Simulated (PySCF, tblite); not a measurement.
# C₂H₇B₂F₃Si: geometry, infrared bands and NMR shifts

Aim: predict the infrared bands and NMR shifts of C₂H₇B₂F₃Si (`B[SiH](B)C(F)(F)CF`).

Computed with tblite 0.8.0 and PySCF 2.14.0, with density-fitted response routines of our own, on a single molecule in the gas phase. Atoms count from 0, in the outputs and in this text.

### 1 The molecule as given

15 atoms, charge 0, multiplicity 1; geometry from: force field or distance geometry start.

Bonds of the start (Å): B0–Si1 1.96, Si1–B2 1.94, Si1–C3 1.86, C3–F4 1.38, C3–F5 1.40, C3–C6 1.51, C6–F7 1.39, B0–H8 1.19, B0–H9 1.17, Si1–H10 1.46, B2–H11 1.21, B2–H12 1.21, C6–H13 1.10, C6–H14 1.11.

### 2 Geometry optimisation with GFN2-xTB

What the job is given:

```
{"job": {"kind": "relax", "xc": "GFN2-xTB", "basis": "xTB"}, "charge": 0, "multiplicity": 1}
B      2.178600    -1.025000    -0.042400
Si     0.718400     0.255300    -0.274800
B      1.126700     2.003600     0.449700
C     -0.797300    -0.509000     0.489100
F     -0.998700    -0.115600     1.797300
F     -0.569600    -1.894000     0.485800
C     -1.980200    -0.282000    -0.418100
F     -3.119300    -0.850600     0.150400
H      1.965600    -2.028400     0.565500
H      2.978900    -1.079400    -0.891700
H      0.494800     0.381900    -1.716500
H      0.958100     2.957500    -0.267200
H      0.919400     2.259600     1.616000
H     -2.106700     0.788800    -0.622600
H     -1.773200    -0.854700    -1.342500
```

Run with:

```sh
> OMP_NUM_THREADS=1 python probes_run.py task.json out
```

This one command runs all jobs of the session in turn.

Log:

```text
step      E/eV     max force
  0    -711.66745    2.851
  1    -711.92714    1.569
  2    -712.12602    0.781
  3    -712.20274    0.675
  4    -712.26370    0.727
  5    -712.28697    0.597
  6    -712.30894    0.376
  7    -712.32093    0.298
  8    -712.33031    0.254
  9    -712.33801    0.259
 10    -712.34526    0.240
 11    -712.35126    0.223
 12    -712.35510    0.159
 13    -712.35730    0.121
 14    -712.35902    0.111
 15    -712.36104    0.128
 16    -712.36359    0.149
 17    -712.36617    0.120
 18    -712.36850    0.161
 19    -712.37103    0.166
 20    -712.37426    0.230
 21    -712.37830    0.296
 22    -712.38245    0.251
 23    -712.38530    0.112
 24    -712.38682    0.162
 25    -712.38810    0.159
 26    -712.38956    0.110
 27    -712.39129    0.121
 28    -712.39298    0.104
 29    -712.39412    0.107
 30    -712.39478    0.087
 31    -712.39530    0.061
 32    -712.39588    0.091
 33    -712.39656    0.107
 34    -712.39717    0.075
 35    -712.39758    0.055
 36    -712.39789    0.049
 37    -712.39826    0.081
 38    -712.39875    0.102
 39    -712.39931    0.084
 40    -712.39982    0.067
 41    -712.40026    0.056
 42    -712.40068    0.064
 43    -712.40112    0.064
 44    -712.40152    0.051
 45    -712.40184    0.046
 46    -712.40214    0.059
 47    -712.40251    0.068
 48    -712.40294    0.060
 49    -712.40338    0.061
 50    -712.40382    0.062
 51    -712.40431    0.072
 52    -712.40486    0.075
 53    -712.40538    0.049
 54    -712.40579    0.041
 55    -712.40613    0.048
 56    -712.40648    0.050
 57    -712.40684    0.048
 58    -712.40716    0.043
 59    -712.40742    0.042
 60    -712.40766    0.046
 61    -712.40789    0.039
 62    -712.40812    0.039
 63    -712.40837    0.060
 64    -712.40867    0.068
 65    -712.40899    0.054
 66    -712.40932    0.050
 67    -712.40963    0.054
 68    -712.41001    0.067
 69    -712.41057    0.082
 70    -712.41123    0.078
 71    -712.41191    0.078
 72    -712.41257    0.081
 73    -712.41334    0.085
 74    -712.41436    0.117
 75    -712.41490    0.135
 76    -712.41622    0.076
 77    -712.41695    0.063
 78    -712.41803    0.122
 79    -712.41915    0.146
 80    -712.42080    0.120
 81    -712.42195    0.085
 82    -712.42272    0.081
 83    -712.42343    0.117
 84    -712.42453    0.142
 85    -712.42619    0.103
 86    -712.42742    0.083
 87    -712.42802    0.090
 88    -712.42879    0.102
 89    -712.42975    0.076
 90    -712.43086    0.089
 91    -712.43130    0.163
 92    -712.43242    0.083
 93    -712.43303    0.059
 94    -712.43353    0.068
 95    -712.43390    0.046
 96    -712.43415    0.054
 97    -712.43433    0.041
 98    -712.43449    0.029
 99    -712.43463    0.023
100    -712.43472    0.028
101    -712.43482    0.038
102    -712.43494    0.036
103    -712.43508    0.040
104    -712.43523    0.040
105    -712.43540    0.032
106    -712.43555    0.029
107    -712.43569    0.027
108    -712.43583    0.037
109    -712.43598    0.029
110    -712.43616    0.028
111    -712.43635    0.030
112    -712.43654    0.036
113    -712.43672    0.036
114    -712.43687    0.030
115    -712.43700    0.022
116    -712.43709    0.020
117    -712.43715    0.033
118    -712.43721    0.027
119    -712.43729    0.028
120    -712.43745    0.034
121    -712.43772    0.043
122    -712.43809    0.044
123    -712.43851    0.056
124    -712.43884    0.051
125    -712.43900    0.033
126    -712.43906    0.015
127    -712.43909    0.012
128    -712.43911    0.011
129    -712.43914    0.014
130    -712.43920    0.019
131    -712.43933    0.027
132    -712.43952    0.030
133    -712.43976    0.032
134    -712.44000    0.035
135    -712.44024    0.041
136    -712.44027    0.060
137    -712.44067    0.037
138    -712.44084    0.027
139    -712.44100    0.019
140    -712.44104    0.023
141    -712.44111    0.027
142    -712.44116    0.029
143    -712.44123    0.021
144    -712.44128    0.016
145    -712.44134    0.021
146    -712.44138    0.016
147    -712.44141    0.011
148    -712.44142    0.010
149    -712.44143    0.009
```

Step by step: (not every step is listed)

| step | energy from step 0 (eV) | largest force (eV/Å) |
| --- | --- | --- |
| 0 | 0.0000 | 2.8508 |
| 1 | -0.2597 | 1.5695 |
| 2 | -0.4586 | 0.7810 |
| 3 | -0.5353 | 0.6750 |
| 4 | -0.5962 | 0.7266 |
| 5 | -0.6195 | 0.5968 |
| 6 | -0.6415 | 0.3756 |
| 7 | -0.6535 | 0.2983 |
| 8 | -0.6629 | 0.2536 |
| 21 | -0.7108 | 0.2962 |
| 34 | -0.7297 | 0.0749 |
| 47 | -0.7351 | 0.0683 |
| 60 | -0.7402 | 0.0458 |
| 73 | -0.7459 | 0.0852 |
| 86 | -0.7600 | 0.0830 |
| 99 | -0.7672 | 0.0229 |
| 112 | -0.7691 | 0.0364 |
| 125 | -0.7715 | 0.0328 |
| 138 | -0.7734 | 0.0271 |
| 144 | -0.7738 | 0.0161 |
| 145 | -0.7739 | 0.0206 |
| 146 | -0.7739 | 0.0156 |
| 147 | -0.7740 | 0.0107 |
| 148 | -0.7740 | 0.0095 |
| 149 | -0.7740 | 0.0091 |

Distances of close pairs at the start and the end, largest changes first:

| bond | before (Å) | after (Å) | change (Å) |
| --- | --- | --- | --- |
| Si1–C3 | 1.861 | 1.975 | +0.114 |
| B2–H12 | 1.212 | 1.169 | -0.043 |
| B2–H11 | 1.205 | 1.169 | -0.036 |
| C3–F5 | 1.404 | 1.373 | -0.031 |
| C6–F7 | 1.394 | 1.369 | -0.025 |
| B0–H8 | 1.192 | 1.168 | -0.024 |
| Si1–B2 | 1.936 | 1.959 | +0.023 |
| Si1–H10 | 1.464 | 1.486 | +0.022 |

The next job starts from the end point, and lists it.

### 3 Vibrational analysis with GFN2-xTB

What the job is given:

```
{"job": {"kind": "ir", "xc": "GFN2-xTB", "basis": "xTB"}, "charge": 0, "multiplicity": 1}
B      2.316470    -0.961699     0.104700
Si     0.815032     0.155572    -0.489463
B      0.870866     1.975236     0.232968
C     -0.796100    -0.750268     0.207505
F     -0.708326    -0.767815     1.576966
F     -0.776927    -2.072552    -0.160717
C     -2.113205    -0.124898    -0.215418
F     -3.204762    -0.768942     0.302947
H      2.373787    -1.359150     1.201922
H      3.206548    -1.211529    -0.609260
H      0.510968     0.084234    -1.942470
H      1.482118     2.809307    -0.311738
H      0.366862     2.257541     1.248872
H     -2.149379     0.910276     0.136088
H     -2.198365    -0.167323    -1.304814
```

Log:

```text
mode    cm-1     km/mol
  1      37.5      1.47
  2      70.0      4.45
  3      82.6      1.55
  4      98.9      0.50
  5     124.9      1.48
  6     134.3      0.15
  7     135.3      0.24
  8     181.5      0.75
  9     241.5      2.06
 10     263.7      5.02
 11     341.9      4.79
 12     352.7     42.17
 13     473.7     15.35
 14     522.6     37.33
 15     632.3      3.74
 16     639.1      9.51
 17     660.6     45.70
 18     690.2      5.25
 19     717.3    105.85
 20     733.8     31.78
 21     744.0     36.47
 22     752.7     70.57
 23     877.4     61.17
 24     967.0     24.98
 25    1044.2     55.04
 26    1049.1     34.54
 27    1122.5    123.24
 28    1162.8     66.49
 29    1172.8     25.65
 30    1220.4     10.90
 31    1307.8      3.09
 32    1415.8      1.12
 33    2094.6    317.86
 34    2650.7     63.79
 35    2654.0     27.98
 36    2687.0     52.95
 37    2693.1    102.43
 38    2967.7     24.25
 39    2972.6     20.51
```

The strongest bands and the atoms that carry them (share of the mass-weighted mode):

| cm⁻¹ | km/mol | atoms |
| --- | --- | --- |
| 717 | 105.8 | H10 31 %, C6 16 %, F4 12 %, C3 11 % |
| 753 | 70.6 | H11 18 %, H12 18 %, H9 16 %, H8 15 % |
| 877 | 61.2 | C6 20 %, C3 18 %, H14 17 %, H13 16 % |
| 1122 | 123.2 | C3 65 %, C6 14 % |
| 1163 | 66.5 | H8 40 %, H9 40 %, B0 13 % |
| 2095 | 317.9 | H10 97 % |
| 2651 | 63.8 | H12 45 %, H11 41 % |
| 2693 | 102.4 | H9 45 %, H8 40 %, B0 11 % |

### 4 Nuclear shieldings: PBE0/pcSseg-1

Same as in step 3 but for these lines:

```diff
@@ -1,2 +1,2 @@
-{"job": {"kind": "ir", "xc": "GFN2-xTB", "basis": "xTB"}, "charge": 0, "multiplicity": 1}
+{"job": {"kind": "nmr", "xc": "PBE0", "basis": "pcSseg-1"}, "charge": 0, "multiplicity": 1}
 B      2.316470    -0.961699     0.104700
```

Method: GIAO PBE0/pcSseg-1 NMR shielding, non-relativistic, gas phase.

Log:

```text
coarse grid: 13568 points
cycle   1  E = -718.2540700331  dE =  6.382e-01  |g| = 7.812e-01  |ddm| = 3.307e+00
cycle   2  E = -718.1202859460  dE =  1.338e-01  |g| = 1.235e+00  |ddm| = 1.180e+00
cycle   3  E = -718.3559727979  dE = -2.357e-01  |g| = 4.726e-02  |ddm| = 7.501e-01
cycle   4  E = -718.3564130607  dE = -4.403e-04  |g| = 1.850e-02  |ddm| = 5.922e-02
cycle   5  E = -718.3564958998  dE = -8.284e-05  |g| = 5.963e-03  |ddm| = 2.465e-02
cycle   6  E = -718.3565040126  dE = -8.113e-06  |g| = 7.832e-04  |ddm| = 6.177e-03
final grid: 129176 points
cycle   7  E = -718.4196286221  dE = -5.087e-05  |g| = 7.601e-03  |ddm| = 2.529e-02
cycle   8  E = -718.4196200936  dE =  8.528e-06  |g| = 1.087e-02  |ddm| = 1.234e-02
cycle   9  E = -718.4196412375  dE = -2.114e-05  |g| = 1.030e-03  |ddm| = 6.523e-03
cycle  10  E = -718.4196414716  dE = -2.341e-07  |g| = 2.059e-04  |ddm| = 1.038e-03
cycle  11  E = -718.4196414792  dE = -7.624e-09  |g| = 5.338e-05  |ddm| = 2.093e-04
cycle  12  E = -718.4196414799  dE = -6.648e-10  |g| = 1.570e-05  |ddm| = 6.249e-05
converged SCF energy = -718.4196414799

GIAO shielding tensors (ppm)
atom      isotropic    diamagn.    paramagn.     s11        s22        s33       span
  0 B      -16.118     195.711    -211.829   -134.900    -64.670    151.216    286.115
  1 Si     395.821     882.654    -486.833    356.062    408.480    422.920     66.858
  2 B      -17.697     197.354    -215.051   -142.049    -59.612    148.569    290.618
  3 C       49.413     247.114    -197.701     36.077     50.212     61.952     25.875
  4 F      308.396     475.573    -167.177    182.729    314.564    427.896    245.167
  5 F      302.216     474.702    -172.486    185.014    320.933    400.700    215.686
  6 C       98.820     244.324    -145.504     71.704     83.593    141.162     69.458
  7 F      425.803     465.935     -40.132    406.190    412.767    458.452     52.262
  8 H       20.822      29.426      -8.604      7.021     26.778     28.667     21.646
  9 H       20.951      29.137      -8.187      8.447     26.410     27.996     19.549
 10 H       27.192      29.763      -2.571     23.085     26.768     31.725      8.640
 11 H       21.185      29.530      -8.344      8.529     26.925     28.102     19.573
 12 H       20.751      30.030      -9.279      6.485     27.376     28.393     21.908
 13 H       26.999      29.340      -2.342     23.401     27.463     30.132      6.731
 14 H       26.926      28.638      -1.712     22.465     27.678     30.635      8.170
```

Run time: 37 s. Hardware: 1 thread of Arm Neoverse V1, shared host; peak memory 0.94 GiB.

The references, computed at this level on geometries of the same kind, shield at (ppm): ¹H TMS 31.72, ¹³C TMS 186.9, ²⁹Si TMS 349.2, ¹⁹F CFCl3 170.9, ¹¹B BF3·OEt2 100.1. Their shielding less the atom's gives the shift. The references are single molecules in the gas phase, so shifts against H2O, NH3, PH3, H3PO4 or CFCl3 are not on the usual liquid scales and can be off by tens of ppm. Atoms listed in one row are averaged.

| atoms | environment | σ (ppm) | δ (ppm) | δ scaled to CDCl3 |
| --- | --- | --- | --- | --- |
| C3 | fully substituted sp3 carbon bonded to 2 F and Si | 49.4 | 137.5 | 132.3 |
| C6 | sp3 CH2 bonded to F | 98.8 | 88.1 | 84.1 |
| H8, H9, H11, H12 | hydrogen on a boron bonded to Si | 20.93 | 10.79 | – |
| H13, H14 | hydrogen on an sp3 CH2 bonded to F | 26.96 | 4.75 | 4.59 |
| H10 | hydrogen on a silicon bonded to C, 2 B | 27.19 | 4.52 | – |
| B0, B2 | boron bonded to Si, 2 H | -16.9 | 117.0 | – |
| Si1 | silicon bonded to C, 2 B, H | 395.8 | -46.7 | – |
| F4, F5 | fluorine of a CF2 group | 305.3 | -134.4 | – |
| F7 | fluorine on an sp3 carbon | 425.8 | -254.9 | – |

The scaled column applies a straight-line fit of computed shieldings to shifts measured in CDCl3, and one for carbons that bear F (root-mean-square error 0.16 ppm for H, 1.9 ppm for C).

Charges from the same density, by scheme (e):

| atoms | Mulliken | IAO | Hirshfeld | ESP fit |
| --- | --- | --- | --- | --- |
| B0, B2 | -0.13 | -0.18 | 0.10 | 0.38 |
| Si1 | 0.31 | 0.55 | 0.20 | -0.11 |
| C3 | 0.20 | 0.33 | 0.09 | 0.46 |
| F4, F5 | -0.31 | -0.30 | -0.11 | -0.25 |
| C6 | 0.22 | 0.02 | 0.00 | -0.03 |
| F7 | -0.33 | -0.31 | -0.12 | -0.20 |

Mayer bond orders: B0–Si1 0.98, Si1–B2 0.98, Si1–C3 0.78, C3–F4 0.88, C3–F5 0.89, C3–C6 0.97, C6–F7 0.91.

The fields below are evaluated on a grid from the run's orbitals.

Frontier orbitals at PBE0/pcSseg-1, with the share of their density that lies nearest to each atom:

| orbital | energy (eV) | lies on |
| --- | --- | --- |
| HOMO | -8.29 | C3 28 %; Si1 15 %; F4, F5 about 13 % each |
| LUMO | -3.38 | B0, B2 about 29 % each; H11, H12 about 7 % each; Si1 6 % |

ELF in a plane through or near 6 of the atoms.

Ten even steps from ' ' (0.00) to '@' (1.00):
```
                                                        
                                                        
                  ....                                  
              ::%%@@%%++..                              
              ##@@@@@@%%--..                            
              ##@@@@@@**--::..                          
              ..++##::%%  ::::    --@@@@##..            
                ..==**++####==    @@@@@@@@::            
                ::**%%%%##**==    ##@@@@**              
              ..++##==    ==##**==**--::====**==..      
          ......++@@##....%%@@##**@@==::####%%**::      
        --****....--@@##==%%%%::..%%**--####%%**::      
      ..**%%%%++::  ++==....::**##--    ==##**--        
        ==####**--..      --####++%%++    ....          
          ..::::..        ==**%%%%##==                  
                            ::----::..                  
                                                        
                                                        
                                                        
                                                        
```
The map spans 11.7 Å across and 10.6 Å up, centred on the molecule. Atoms in the plane (x, y in Å): B0 (-2.3, -1.1), B2 (-1.0, 1.9), C3 (0.8, -0.7), F5 (0.9, -2.0), C6 (2.1, 0.0), H13 (2.1, 1.0).

log10 of the density (e/Å³) in the same plane.

Ten even steps from '0' (-4.0) to '9' (1.9):
```
0000000000000000000000000000
0000000011111000000000000000
0000001122322211000000000000
0000012334443322100000000000
0000012345554432110000000000
0000012456665543222221000000
0000012345686543344432100000
0000012345666554456654210000
0000112345666554567754432000
0001223455666666667766553100
0011234556666667777777754200
0012345676665667766678754200
0012456686554567765556543100
0012345555444568975434331000
0011234443323557765321100000
0001122222112344543200000000
0000011111000223332000000000
0000000000000000000000000000
0000000000000000000000000000
0000000000000000000000000000
```
The map spans 11.7 Å across and 10.6 Å up, centred on the molecule. Atoms in the plane (x, y in Å): B0 (-2.3, -1.1), B2 (-1.0, 1.9), C3 (0.8, -0.7), F5 (0.9, -2.0), C6 (2.1, 0.0), H13 (2.1, 1.0).

On the surface of density 0.002 e/bohr³ the electrostatic potential runs from -1.14 V near F7 to 2.31 V near B2.

### 5 What came out

```
                                                                    quantity                  value
                                   strongest single infrared mode (GFN2-xTB)  2095 cm⁻¹, 318 km/mol
                                                zero-point energy (GFN2-xTB)          55.3 kcal/mol
                                      ¹³C shifts against TMS (PBE0/pcSseg-1)        137.5, 88.1 ppm
      ¹H shifts against TMS (PBE0/pcSseg-1, means over atoms taken as alike)  10.79, 4.75, 4.52 ppm
¹¹B shifts against BF3·OEt2 (PBE0/pcSseg-1, means over atoms taken as alike)              117.0 ppm
                                     ²⁹Si shifts against TMS (PBE0/pcSseg-1)              -46.7 ppm
   ¹⁹F shifts against CFCl3 (PBE0/pcSseg-1, means over atoms taken as alike)     -134.4, -254.9 ppm
                                       surface potential, least and greatest     -1.14 V and 2.31 V
```

In words: The optimisation took 149 steps and gained 0.774 eV; among the close pairs (by a distance rule), Si1–C3 changed most, from 1.861 to 1.975 Å. No mode is imaginary among the 39: a minimum at this level. The strongest single mode, at 2095 cm⁻¹, moves mainly H10. GFN2-xTB is a fitted tight-binding method: band positions and strengths are rough. Its intensities can rank the bands wrongly. At PBE0/pcSseg-1: The largest span, 288 ppm, is at B0, B2, where the paramagnetic term is -213 ppm. At PBE0/pcSseg-1, counted by nearest atom on the grid, the HOMO lies on C3 28 %; Si1 15 %, the LUMO on B0, B2 about 29 % each; H11, H12 about 7 % each.
